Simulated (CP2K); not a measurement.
# ZrBr4 (zirconium tetrabromide): GFN2-xTB

Aim: the vertical electron affinity of ZrBr4 (zirconium tetrabromide) at GFN2-xTB, from 2 runs. 

The results are computed with CP2K 2026.2.

4 further runs of the same task are left out: 1 that didn't finish, 3 set aside as unsound or not needed.

**1. Starting point**

ZrBr4 has 5 atoms, charge 0, and is taken as a singlet. As SMILES, `[Br][Zr]([Br])([Br])[Br]`. Geometry: a GFN2-xTB relaxation, a rough one for these elements and not checked as a minimum.

Bond lengths: Br1–Zr2 2.484 Å, Zr2–Br3 2.485 Å, Zr2–Br4 2.485 Å, Zr2–Br5 2.485 Å. Angles: Br1–Zr2–Br3 109.5°, Br1–Zr2–Br4 109.4°, Br1–Zr2–Br5 109.6°, Br3–Zr2–Br4 109.4°, Br3–Zr2–Br5 109.4°, Br4–Zr2–Br5 109.6°.

**2. A single-point energy at GFN2-xTB**

gas.inp reads:

```
&GLOBAL
   PROJECT gas
   RUN_TYPE ENERGY
   PRINT_LEVEL MEDIUM
&END

&FORCE_EVAL
   METHOD Quickstep
   &DFT
      &QS
         METHOD XTB
         EPS_DEFAULT 1.0E-10
         &XTB
            GFN_TYPE TBLITE
            &TBLITE
               METHOD GFN2
            &END
            CHECK_ATOMIC_CHARGES F
         &END
      &END
      # isolated system
      &POISSON
         PERIODIC NONE
         POISSON_SOLVER ANALYTIC
      &END
      # SCF settings
      &SCF
         SCF_GUESS ATOMIC
         EPS_SCF 1.0E-06
         MAX_SCF 150
         ADDED_MOS 2
         &DIAGONALIZATION
            ALGORITHM STANDARD
         &END
         &MIXING
            METHOD DIRECT_P_MIXING
            ALPHA 0.4
         &END
         &SMEAR ON
            METHOD FERMI_DIRAC
            ELECTRONIC_TEMPERATURE [K] 300
         &END
      &END
      # extra output
      &PRINT
         &MOMENTS
            PERIODIC F
            REFERENCE COM
            MAX_MOMENT 1
         &END
         &MO ON
            ENERGIES T
            OCCUPATION_NUMBERS T
            NDIGITS 6
            &EACH
               QS_SCF 0
            &END
            ADD_LAST NUMERIC
         &END
         &HIRSHFELD OFF
         &END
      &END
   &END
   # atoms, cell and kinds
   &SUBSYS
      # box in angstrom
      &CELL
         ABC 11.6 11.6 12
         PERIODIC NONE
      &END
      &COORD
         UNIT bohr
         Br    -2.3402368    -1.2727683     3.8657749
         Zr    -0.0015496     0.0025889     0.0002646
         Br     4.4816367    -1.3436142     0.3659077
         Br    -1.9451518    -2.0547370    -3.7462498
         Br    -0.1946796     4.6685495    -0.4856974
      &END
      &TOPOLOGY
         &CENTER_COORDINATES
         &END
      &END
   &END
&END
```

Run with:

```console
$ OMP_NUM_THREADS=1 cp2k.psmp -i gas.inp > gas.out 2>&1
```

Standard output:

```text
CP2K| version string:                                       CP2K version 2026.2
 CP2K| Input file name                                                   gas.inp

 GLOBAL| Basis set file name                                           BASIS_SET
 GLOBAL| Potential file name                                           POTENTIAL
 GLOBAL| Coordinate file name                                      __STD_INPUT__
 GLOBAL| Method name                                                        CP2K
 GLOBAL| Project name                                                        gas
 GLOBAL| Run type                                                         ENERGY
 GLOBAL| FFT library                                                       FFTW3
 GLOBAL| Diagonalization library                                       ScaLAPACK
 GLOBAL| Global print level                                               MEDIUM
 GLOBAL| Total number of message passing processes                             1
 GLOBAL| Number of threads for this process                                    1
 GLOBAL| CPU model name                                                  UNKNOWN

 CELL| Volume [angstrom^3]:                                          1614.720000
 CELL| Vector a [angstrom]:      11.600     0.000     0.000   |a| =    11.600000
 CELL| Vector b [angstrom]:       0.000    11.600     0.000   |b| =    11.600000
 CELL| Vector c [angstrom]:       0.000     0.000    12.000   |c| =    12.000000
 CELL| Angle (b,c), alpha [degree]:                                    90.000000
 CELL| Angle (a,c), beta  [degree]:                                    90.000000
 CELL| Angle (a,b), gamma [degree]:                                    90.000000
 CELL| Numerically orthorhombic:                                             YES
 CELL| Periodicity                                                          NONE

 GENERATE|  Preliminary Number of Bonds generated:                             0
 GENERATE|  Achieved consistency in connectivity generation.

                  #####   #####        #     #   #     #       #
                 #     # #     #      #    ##### #     #   # #####  ####
                 #     # #           #       #   ###   #       #   #    #
                 #     #  #####     #        #   #  #  #   #   #   ######
                 #   # #       #   #         #   #   # #   #   #   #
                 #    #  #     #  #          #   #  #  # # #   #    #   #
                  #### #  #####  #           #   ###   ##  #   #     ###

                                   GFN2-xTB
                                 Version 0.0

 xTB| Parameter file                                             xTB1_parameters
 xTB| Basis expansion STO-NG                                                   6
 xTB| Basis expansion STO-NG for Hydrogen                                      4
 xTB| Repulsive pair potential accuracy                               0.1000E-09
 xTB| Repulsive enhancement factor                                      0.000000
 xTB| Halogen interaction potential                                            T
 xTB| Halogen interaction potential cutoff radius                         20.000
 xTB| Nonbonded interactions                                                   F
 xTB| vdW potential type:                                              DFTD3(BJ)
 xTB| D3 Dispersion: Parameter                                         dftd3.dat
 xTB| Huckel constants ks kp kd                        1.850     2.250     2.000
 xTB| Huckel constants ksp k2sh                                  2.080     2.850
 xTB| Mataga-Nishimoto exponent                                            2.000
 xTB| Repulsion potential exponent                                         1.500
 xTB| Coordination number scaling kcn(s) kcn(p) kc     0.006    -0.003    -0.005
 xTB| Electronegativity scaling                                           -0.007
 xTB| Halogen potential scaling kxr kx2                          1.300     0.440
 xTB| SCC mixer:                                                       AUTO
 xTB| tblite accuracy:                                                 1.000E+00
 xTB| tblite SCC mixer damping:                                            0.400
 xTB| tblite SCC mixer iterations:                                           250
 xTB| tblite SCC mixer memory:                                               250
 xTB| tblite SCC mixer solver:                                         GVD
 xTB| tblite SCC mixer omega0:                                         1.000E-02
 xTB| tblite SCC mixer min weight:                                     1.000E+00
 xTB| tblite SCC mixer max weight:                                     1.000E+05
 xTB| tblite SCC mixer weight factor:                                  1.000E-02

 ATOMIC KIND INFORMATION

  1. Atomic kind: Br                                    Number of atoms:       4

     Orbital Basis Set                                                 Br_STO-4G

       Number of orbital shell sets:                                           3
       Number of orbital shells:                                               3
       Number of primitive Cartesian functions:                               11
       Number of Cartesian basis functions:                                   10
       Number of spherical basis functions:                                    9
       Norm type:                                                              3

     AE Potential information for                                        Bromine
       Gaussian exponent of the core charge distribution:               1.538935
       Electronic configuration (s p d ...):                       2   5   0   0

[... 86 lines left out ...]
  Step     Update method      Time    Convergence         Total energy    Change
[... 39 lines left out ...]
    39 TBLite/Diag 0.40E+00    0.0     0.00000720       -18.1340032847  2.90E-06
    40 TBLite/Diag 0.40E+00    0.0     0.00000251       -18.1340042799 -9.95E-07
    41 TBLite/Diag 0.40E+00    0.0     0.00000045       -18.1340040776  2.02E-07

  *** SCF run converged in    41 steps ***

  Core Hamiltonian energy:                                    -18.26896926281098
  Repulsive potential energy:                                   0.04792183766225
  Electrostatic energy:                                         0.09332560080206
  Self-consistent dispersion energy:                           -0.00628984247911
  Non-self consistent dispersion energy:                        0.00000758920927
  Correction for halogen bonding:                               0.00000000000000
  Electronic entropic energy:                                  -0.00000000000000
  Fermi energy:                                                -0.40294484022045

  Total energy:                                               -18.13400407761652
  Total energy (extrapolated to T->0):                        -18.13400407761652

 MULLIKEN POPULATION ANALYSIS

  # Atom   Element   Kind        Atomic population                    Net charge
       1     Br         1                 7.219171                     -0.219171
       3     Br         1                 7.219090                     -0.219090
       4     Br         1                 7.219238                     -0.219238
       5     Br         1                 7.219468                     -0.219468
       2     Zr         2                 3.123032                      0.876968
 # Total charge                          32.000000                     -0.000000

 TB_DIPOLE| Dipole type                                             non-periodic
 TB_DIPOLE| Ref. Point [Bohr]       9.88967260       9.65358033      11.27860154
 TB_DIPOLE| Moment [a.u.]          -0.00115245       0.00147446       0.00071725
 TB_DIPOLE| Moment [Debye]         -0.00292924       0.00374770       0.00182306
 TB_DIPOLE| Derivative [a.u.]       0.00000000       0.00000000       0.00000000

 MO| EIGENVALUES AND OCCUPATION NUMBERS
 MO|
 MO|  Index      Eigenvalue [a.u.]        Eigenvalue [eV]             Occupation
 MO|      1              -0.943659             -25.678278               2.000000
 MO|      2              -0.943577             -25.676034               2.000000
 MO|      3              -0.943480             -25.673389               2.000000
[... 41 lines of this table left out ...]
 MO|     45               1.434447              39.033287               0.000000
 MO| Sum:                                                              32.000000
 MO| E(Fermi):           -0.402945 a.u.        -10.964687 eV
 MO| Band gap:            0.092487 a.u.          2.516711 eV

 ENERGY| Total FORCE_EVAL ( QS ) energy [hartree]            -18.134004077616524

 MEMORY| Estimated peak process memory [MiB]                                 140

 -------------------------------------------------------------------------------
 ----                             MULTIGRID INFO                            ----
 -------------------------------------------------------------------------------
 total grid count     :           506              cutoff [a.u.]            1.00

 -------------------------------------------------------------------------------
 -                                                                             -
 -                                T I M I N G                                  -
 -                                                                             -
 -------------------------------------------------------------------------------
 SUBROUTINE                       CALLS  ASD         SELF TIME        TOTAL TIME
                                MAXIMUM       AVERAGE  MAXIMUM  AVERAGE  MAXIMUM
 CP2K                                 1  1.0    0.003    0.003    0.087    0.087
 qs_energies                          1  2.0    0.000    0.000    0.080    0.080
 scf_env_do_scf                       1  3.0    0.000    0.000    0.076    0.076
 scf_env_do_scf_inner_loop           41  4.0    0.006    0.006    0.076    0.076
 qs_scf_new_mos                      41  5.0    0.000    0.000    0.057    0.057
 calculate_dm_sparse                 42  6.0    0.000    0.000    0.027    0.027
 cp_dbcsr_plus_fm_fm_t               42  7.0    0.000    0.000    0.027    0.027
 dbcsr_multiply_generic              42  8.0    0.001    0.001    0.020    0.020
 eigensolver                         42  6.0    0.002    0.002    0.015    0.015
 cp_fm_syevd                         42  7.0    0.011    0.011    0.011    0.011
 make_m2s                            84  9.0    0.001    0.001    0.010    0.010
 qs_diis_b_step                      40  6.0    0.000    0.000    0.009    0.009
 copy_dbcsr_to_fm                    83  6.5    0.001    0.001    0.009    0.009
 qs_ks_update_qs_env                 41  5.0    0.000    0.000    0.009    0.009
 rebuild_ks_matrix                   41  6.0    0.000    0.000    0.008    0.008
 -------------------------------------------------------------------------------

 -------------------------------------------------------------------------------
```

It took 0.32 s on 1 thread of Arm Neoverse V1, shared host.

[end of part 1 of 2]
